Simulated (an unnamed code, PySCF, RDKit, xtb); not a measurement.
# CH2GeO: from the formula to a structure, part 2 of 2

Given the formula CH2GeO and nothing else, which arrangement of the atoms is the most stable in the gas at 298.15 K, and what are its properties?

xtb, the unnamed code and PySCF; isolated molecules. Earlier steps stand in the parts before.

**13. Frequencies after a tight-binding relaxation (GFN2-xTB)**

File start.xyz:

```xyz
5
c507a
C     -1.035443    -1.415774     0.922510
Ge     0.920232    -1.247469     0.937622
O     -0.317333    -1.618462    -0.324058
H     -1.676420    -0.534995     0.912845
H     -1.525979    -2.316673     1.289209
```

On the command line:

```
$ xtb start.xyz --gfn 2 --ohess tight
```

Log (excerpt; [...] marks lines left out):

```text
* xtb version 6.7.1
[...]
          :  # basis functions                  20          :
[...]
          :  # electrons                        16          :
[...]
          :  Hamiltonian                  GFN2-xTB          :
[...]
          :  net charge                          0          :
          :  unpaired electrons                  0          :
[...]
   *** convergence criteria satisfied after 12 iterations ***
[...]
   *** GEOMETRY OPTIMIZATION CONVERGED AFTER 7 ITERATIONS ***
[...]
   *** convergence criteria satisfied after 3 iterations ***
[...]
         ::                     SUMMARY                     ::
         :::::::::::::::::::::::::::::::::::::::::::::::::::::
         :: total energy              -9.149841340328 Eh    ::
         :: gradient norm              0.000017145155 Eh/a0 ::
         :: HOMO-LUMO gap              2.912937444708 eV    ::
         ::.................................................::
         :: SCC energy                -9.201687959862 Eh    ::
         :: -> isotropic ES            0.009637145000 Eh    ::
         :: -> anisotropic ES          0.000802914521 Eh    ::
         :: -> anisotropic XC          0.000482877375 Eh    ::
         :: -> dispersion             -0.002037532387 Eh    ::
         :: repulsion energy           0.051846619534 Eh    ::
         :: add. restraining           0.000000000000 Eh    ::
         :: total charge               0.000000000000 e     ::
         :::::::::::::::::::::::::::::::::::::::::::::::::::::
[...]
         8        2.0000           -0.3726306             -10.1398 (HOMO)
         9                         -0.2655821              -7.2269 (LUMO)
[...]
     #   Z          covCN         q      C6AA      α(0)
     1   6 C        3.586    -0.033    21.856     6.779
     2  32 Ge       1.672     0.327   248.633    32.976
     3   8 O        1.626    -0.362    20.149     6.059
     4   1 H        0.925     0.034     2.527     2.486
     5   1 H        0.925     0.034     2.527     2.486
[...]
          | TOTAL ENERGY               -9.149841340328 Eh   |
          | TOTAL ENTHALPY             -9.117551950088 Eh   |
          | TOTAL FREE ENERGY          -9.148160898964 Eh   |
          | GRADIENT NORM               0.000017145686 Eh/α |
[...]
```

**14. Electronic excitations (TD-PBE0/def2-SVPD)**

An in-house driver calls PySCF's response routines at TD-PBE0/def2-SVPD; it has no typed input.

Log:

```text
coarse grid: 22720 points
cycle   1  E = -2190.6310310256  dE = -3.227e-01  |g| = 7.805e-01  |ddm| = 2.697e+00
cycle   2  E = -2189.0398532340  dE =  1.591e+00  |g| = 2.557e+00  |ddm| = 2.652e+00
cycle   3  E = -2190.7573987604  dE = -1.718e+00  |g| = 1.824e-01  |ddm| = 2.133e+00
cycle   4  E = -2190.7620636244  dE = -4.665e-03  |g| = 1.134e-01  |ddm| = 2.810e-01
cycle   5  E = -2190.7636957483  dE = -1.632e-03  |g| = 2.343e-02  |ddm| = 1.013e-01
cycle   6  E = -2190.7638514328  dE = -1.557e-04  |g| = 9.146e-03  |ddm| = 3.393e-02
cycle   7  E = -2190.7638709970  dE = -1.956e-05  |g| = 1.619e-03  |ddm| = 1.009e-02
cycle   8  E = -2190.7638716990  dE = -7.020e-07  |g| = 1.758e-04  |ddm| = 1.838e-03
final grid: 46200 points
cycle   9  E = -2190.7638195111  dE = -1.480e-08  |g| = 1.368e-04  |ddm| = 1.133e-03
cycle  10  E = -2190.7638195072  dE =  3.873e-09  |g| = 2.005e-04  |ddm| = 3.394e-04
cycle  11  E = -2190.7638195149  dE = -7.684e-09  |g| = 6.461e-05  |ddm| = 2.013e-04
cycle  12  E = -2190.7638195158  dE = -9.177e-10  |g| = 9.944e-06  |ddm| = 6.462e-05
converged SCF energy = -2190.7638195158

Static polarisability (au): isotropic 45.536, principal 37.224 39.584 59.799

Singlet excitations
state   eV       nm        f      main configurations
  1   2.7752    446.8   0.00127   H->L 0.99
  2   4.6562    266.3   0.00095   H-1->L 0.88, H->L+1 0.10
  3   5.2505    236.1   0.06074   H-2->L 0.97
  4   5.5652    222.8   0.06265   H->L+1 0.77, H-1->L 0.08
  5   6.3650    194.8   0.00733   H-1->L+1 0.99
  6   6.4948    190.9   0.06066   H->L+3 0.73, H->L+2 0.18
  7   6.6655    186.0   0.20506   H->L+2 0.72, H->L+3 0.24
  8   7.6245    162.6   0.04758   H-2->L+1 0.51, H->L+4 0.33

Triplet excitations (Tamm-Dancoff, eV): 2.2519 3.8190 3.8315
```

The roots found:

```csv
excited state,energy (eV),strength
1,2.775,0.0013
2,4.656,0.0009
3,5.250,0.0607
4,5.565,0.0626
5,6.365,0.0073
6,6.495,0.0607
7,6.665,0.2051
8,7.625,0.0476
```

**15. NMR shieldings (GIAO PBE0/pcSseg-1)**

An in-house driver calls PySCF's response routines at GIAO PBE0/pcSseg-1; it has no typed input.

Log:

```text
coarse grid: 22720 points
cycle   1  E = -2190.7035437273  dE = -3.632e-01  |g| = 1.108e+00  |ddm| = 2.141e+00
cycle   2  E = -2188.8882787662  dE =  1.815e+00  |g| = 2.800e+00  |ddm| = 2.511e+00
cycle   3  E = -2190.8093135869  dE = -1.921e+00  |g| = 5.473e-01  |ddm| = 2.270e+00
cycle   4  E = -2190.8680444861  dE = -5.873e-02  |g| = 1.273e-01  |ddm| = 3.938e-01
cycle   5  E = -2190.8694338304  dE = -1.389e-03  |g| = 5.173e-02  |ddm| = 1.589e-01
cycle   6  E = -2190.8700917860  dE = -6.580e-04  |g| = 1.922e-02  |ddm| = 5.953e-02
cycle   7  E = -2190.8701756091  dE = -8.382e-05  |g| = 3.187e-03  |ddm| = 1.565e-02
cycle   8  E = -2190.8701780234  dE = -2.414e-06  |g| = 3.201e-04  |ddm| = 2.696e-03
final grid: 46200 points
cycle   9  E = -2190.8701276682  dE = -2.680e-08  |g| = 2.965e-04  |ddm| = 7.367e-04
cycle  10  E = -2190.8701276213  dE =  4.693e-08  |g| = 5.716e-04  |ddm| = 6.524e-04
cycle  11  E = -2190.8701276870  dE = -6.569e-08  |g| = 8.869e-05  |ddm| = 4.209e-04
cycle  12  E = -2190.8701276885  dE = -1.510e-09  |g| = 1.788e-05  |ddm| = 7.415e-05
cycle  13  E = -2190.8701276885  dE = -3.502e-11  |g| = 5.619e-06  |ddm| = 1.581e-05
converged SCF energy = -2190.8701276885

GIAO shielding tensors (ppm)
atom      isotropic    diamagn.    paramagn.     s11        s22        s33       span
  0 C      139.476     250.013    -110.538    107.214    135.578    175.636     68.422
  1 Ge     745.433    2756.288   -2010.854   -674.559    524.551   2386.308   3060.868
  2 O       32.244     397.514    -365.270   -511.796    120.289    488.239   1000.035
  3 H       28.821      29.983      -1.162     23.859     26.915     35.688     11.829
  4 H       28.821      28.694       0.127     23.859     26.915     35.688     11.828
```

Isotropic shieldings, averaged over atoms that the bond graph makes equivalent (absolute, not shifts):

```csv
atoms,shielding (ppm)
C1,139.5
Ge2,745.4
O3,32.2
"H4, H5",28.82
```

**16. The cation at the same geometry (PBE0/def2-TZVPD)**

File input.yaml:

```yaml
crystal:
  periodic: [false, false, false]
  atoms:
    - {symbol: C, position_ang: [-1.035443, -1.415774, 0.922510]}
    - {symbol: Ge, position_ang: [0.920232, -1.247469, 0.937622]}
    - {symbol: O, position_ang: [-0.317333, -1.618462, -0.324058]}
    - {symbol: H, position_ang: [-1.676420, -0.534995, 0.912845]}
    - {symbol: H, position_ang: [-1.525979, -2.316673, 1.289209]}
basis:
  gaussian: {orbitals: def2-TZVPD}
total_charge: 1
magnetization: {spin_polarized: true, initial_magnetization: 1}
hamiltonian: {xc: {name: PBE0}}
```

On the command line:

```
$ dft run input.yaml --threads 2 --pin off --max-ram 4350MiB --events-out events.jsonl --progress --plain --runs-dir runs
```

Log:

```text
Warning: RAYON_NUM_THREADS=2 ignored (pool sized by the plan → 2); use --threads N
Functional definition: PBE0
  name "PBE0"
  parameter a = 0.25
  parameter kappa = 0.804
  parameter beta = 0.06672455060314922
  exchange = (1 - a)*pbe_x(kappa = kappa, mu = beta*pi^2/3) + a*exact_x
  correlation = pbe_c(beta = beta)
886 factors; their error is unknown
mean field evaluation 1: about -59589.3517 eV, gradient 7.5e1 eV
mean field evaluation 2: about -59382.9844 eV, gradient 1.7e2 eV
mean field evaluation 4: about -59609.6678 eV, gradient 3.8e1 eV
mean field evaluation 8: about -59615.0821 eV, gradient 2.5e-1 eV
mean field evaluation 16: about -59615.3139 eV, gradient 1.1e-3 eV
mean field -59615.31389697 eV, -2190.8223770024 hartree, gradient 4.8e-5 eV, S^2 0.757359; 0 other end points of the search recorded, 0 dependent functions left out
reference -59615.31392472 eV, -2190.8223780224 hartree; 24, 23 occupied and 125, 126 virtual orbitals, 886 factors
Total energy: -59615.31392472 eV, -2190.8223780224 hartree
```

It took 11 s on 2 threads of Intel Xeon at 2.50GHz (Skylake/Cascade Lake), shared host.

Difference from the parent: 9.00 eV.

**17. The anion at the same geometry (PBE0/def2-TZVPD)**

File input.yaml:

```yaml
crystal:
  periodic: [false, false, false]
  atoms:
    - symbol: C
      position_ang: [-1.035443, -1.415774, 0.922510]
    - symbol: Ge
      position_ang: [0.920232, -1.247469, 0.937622]
    - symbol: O
      position_ang: [-0.317333, -1.618462, -0.324058]
    - symbol: H
      position_ang: [-1.676420, -0.534995, 0.912845]
    - symbol: H
      position_ang: [-1.525979, -2.316673, 1.289209]
basis:
  gaussian: {orbitals: def2-TZVPD}
hamiltonian: {xc: pbe0}
scf: {lower_state_search: off}
total_charge: -1
magnetization: {spin_polarized: true, initial_magnetization: 1}
```

On the command line:

```
$ dft run input.yaml --threads 2 --pin off --max-ram 4350MiB --events-out events.jsonl --progress --plain --runs-dir runs
```

Log (excerpt; [...] marks lines left out):

```text
Warning: RAYON_NUM_THREADS=2 ignored (pool sized by the plan → 2); use --threads N
Functional definition: PBE0
  name "PBE0"
[...]
886 factors; their error is unknown
[...]
mean field -59624.79355447 eV, -2191.1707479901 hartree, gradient 3.5e-6 eV, S^2 0.756122; 0 other end points of the search recorded, 0 dependent functions left out
reference -59624.79358433 eV, -2191.1707490875 hartree; 25, 24 occupied and 124, 125 virtual orbitals, 886 factors
Total energy: -59624.79358433 eV, -2191.1707490875 hartree
Checks for a lower state left out: stability, starts, cluster_reference, orbital_swaps, neighbouring_geometries, increment
```

Wall time 6.6 s (2 threads of Intel Xeon at 2.50GHz (Skylake/Cascade Lake), shared host).

Parent less the species with the added electron: 0.48 eV.

**18. The triplet at the same geometry (PBE0/def2-TZVPD)**

File input.yaml:

```yaml
crystal:
  periodic: [false, false, false]
  atoms:
    - {symbol: C, position_ang: [-1.035443, -1.415774, 0.922510]}
    - {symbol: Ge, position_ang: [0.920232, -1.247469, 0.937622]}
    - {symbol: O, position_ang: [-0.317333, -1.618462, -0.324058]}
    - {symbol: H, position_ang: [-1.676420, -0.534995, 0.912845]}
    - {symbol: H, position_ang: [-1.525979, -2.316673, 1.289209]}
basis:
  gaussian:
    orbitals: def2-TZVPD
magnetization:
  spin_polarized: true
  initial_magnetization: 2
hamiltonian:
  xc: {name: PBE0}
```

On the command line:

```
$ dft run input.yaml --threads 2 --pin off --max-ram 4350MiB --events-out events.jsonl --progress --plain --runs-dir runs
```

Log:

```text
Warning: RAYON_NUM_THREADS=2 ignored (pool sized by the plan → 2); use --threads N
Functional definition: PBE0
  name "PBE0"
  parameter a = 0.25
  parameter kappa = 0.804
  parameter beta = 0.06672455060314922
  exchange = (1 - a)*pbe_x(kappa = kappa, mu = beta*pi^2/3) + a*exact_x
  correlation = pbe_c(beta = beta)
886 factors; their error is unknown
mean field evaluation 1: about -59614.7351 eV, gradient 4.1e1 eV
mean field evaluation 2: about -59561.7496 eV, gradient 1.1e2 eV
mean field evaluation 4: about -59621.3055 eV, gradient 1.1e1 eV
mean field evaluation 8: about -59621.8478 eV, gradient 2.0e-1 eV
mean field evaluation 16: about -59622.0802 eV, gradient 2.7e-3 eV
mean field -59622.08024203 eV, -2191.0710355970 hartree, gradient 5.7e-5 eV, S^2 2.010675; 0 other end points of the search recorded, 0 dependent functions left out
reference -59622.08027231 eV, -2191.0710367099 hartree; 25, 23 occupied and 124, 126 virtual orbitals, 886 factors
Total energy: -59622.08027231 eV, -2191.0710367099 hartree
```

It took 11 s on 2 threads of Intel Xeon at 2.50GHz (Skylake/Cascade Lake), shared host.

It lies 2.23 eV above the singlet.

**19. Stability of the closed-shell solution (PBE0/def2-SVP)**

File mol.xyz:

```xyz
5

C     -1.035443    -1.415774     0.922510
Ge     0.920232    -1.247469     0.937622
O     -0.317333    -1.618462    -0.324058
H     -1.676420    -0.534995     0.912845
H     -1.525979    -2.316673     1.289209
```

File input.py:

```python
from pyscf import gto, dft

mol = gto.Mole()
mol.atom = 'mol.xyz'
mol.verbose = 3
mol.basis = 'def2-svp'
mol.spin = 0
mol.max_memory = 3100
mol.charge = 0
mol.build()

myscf = dft.RKS(mol)
myscf.xc = 'pbe0'
myscf = myscf.density_fit(auxbasis='def2-universal-jkfit')
myscf.grids.level = 3
myscf.max_cycle = 100
myscf.kernel()
if not myscf.converged:
    myscf = myscf.newton().run(myscf.mo_coeff, myscf.mo_occ)

etot = myscf.e_tot
print(f'total energy: {etot:.8f} hartree')
mo_i, mo_e, stable_i, stable_e = myscf.stability(internal=True, external=True, return_status=True)
print('stable: internal', stable_i, 'external', stable_e)
```

On the command line:

```
$ OMP_NUM_THREADS=2 python input.py
```

Log:

```text
converged SCF energy = -2190.75184506282
total energy: -2190.75184506 hartree
<class 'pyscf.df.df_jk.DFRKS'> wavefunction is stable in the internal stability analysis
<class 'pyscf.df.df_jk.DFRKS'> wavefunction is stable in the real -> complex stability analysis
<class 'pyscf.df.df_jk.DFRKS'> wavefunction is stable in the RHF/RKS -> UHF/UKS stability analysis
stable: internal True external True
```

**20. Summary of results**

The summary covers parts 1 to 2.

| quantity | value |
| --- | --- |
| lowest structure found | [CH2]1[O][Ge]1, singlet, Cs |
| next finalist | O=[CH][GeH], singlet, 15.6 kcal/mol higher in G |
| share at equilibrium, among the finalists | 100.0 % |
| funnel | 22 starts, 18 minima at GFN2-xTB, 7 screening runs, 3 relaxed, 2 ranked |
| harmonic wavenumbers, lowest and highest (r2SCAN-D4/def2-TZVP) | 537 and 3141 cm⁻¹ |
| rotational constants, same geometry | 0.9056, 0.2452, 0.2007 cm⁻¹ |
| dipole moment (PBE0/def2-TZVPD) | 1.92 D |
| HOMO energy (PBE0/def2-TZVPD) | -6.73 eV |
| LUMO energy (PBE0/def2-TZVPD) | -2.40 eV |
| HOMO–LUMO gap (PBE0/def2-TZVPD) | 4.32 eV |
| lowest excitation (TD-PBE0/def2-SVPD) | 2.78 eV (f = 0.001) |
| strongest of the states computed, same level | 6.67 eV (f = 0.205) |
| lowest triplet excitation, same level, Tamm-Dancoff | 2.25 eV |
| vertical ionisation energy | 9.00 eV |
| vertical electron affinity | 0.48 eV |
| vertical triplet less singlet | +2.23 eV |

**Reading.** The search ends on `[CH2]1[O][Ge]1`. Among the finalists first place is clear (15.6 kcal/mol); structures outside the list aren't covered. r2SCAN-D4/def2-TZVP, HF/def2-TZVPP and MP2/def2-TZVPP already put its bonding pattern lowest among the structures in one piece. The search is not exhaustive (a finite list of starts, one conformer a finalist), so a lower isomer can't be ruled out.
